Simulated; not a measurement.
# Exchange and kinetic functionals tested on atomic densities: Sb³⁺, Si⁴⁺, Rh⁴⁺, Ne³⁺, Np⁹¹⁺, Rg

The task here is to estimate one member of a computed series from the others.

Program: a radial shooting solver on a logarithmic mesh, Libxc functionals. Level of theory: non-relativistic Kohn-Sham, exchange-only B88, spin-polarised, spherical densities, point nucleus; open shells are filled with parallel spins first. These are calculated values, not measurements, unless marked.

## The system

| Quantity | Value |
| --- | --- |
| species | Sb³⁺ ([Kr] 4d10 5s2), Si⁴⁺ ([Ne]), Rh⁴⁺ ([Kr] 4d5), Ne³⁺ ([He] 2s2 2p3), Np⁹¹⁺ ([He]), Rg ([Rn] 5f14 6d10 7s1) |

The first run:

The run's settings:

```text
Z 51
configuration [Kr] 4d10 5s2
relativity non-relativistic
functional b88,
spin polarised
nucleus point
```

Among the steps run: Sb³⁺, [Kr] 4d10 5s2.

One of the session's tables, all rows but one given; the rest of the session is left out.

It belongs to the step «Sb³⁺, [Kr] 4d10 5s2». Radial moments (bohr):

| level | <r> | outermost maximum (interpolated) | 90 % within | nodes |
| --- | --- | --- | --- | --- |
| 2p | 0.1097 | 0.0855 | 0.178 | 0 |
| 3s | 0.3440 | 0.313 | 0.505 | 2 |
| 3p | 0.3348 | 0.299 | 0.502 | 1 |
| 3d | ? | ? | ? | ? |
| 4s | 0.8206 | 0.749 | 1.19 | 3 |
| 4p | 0.8644 | 0.774 | 1.27 | 2 |
| 4d | 1.014 | 0.842 | 1.56 | 1 |
| 5s | 2.101 | 1.88 | 3.02 | 4 |

**Question.** Estimate the row for 3d.

The run gave: <r>: 0.3056; outermost maximum (interpolated): 0.245; 90 % within: 0.480; nodes: 0. In the column «<r>» it lies between 2p (0.1097) and 3p (0.3348).

Timing: 6 timed runs behind this needed 0.09 to 0.45 s of wall time each (median 0.17 s), on one thread (processor not recorded).
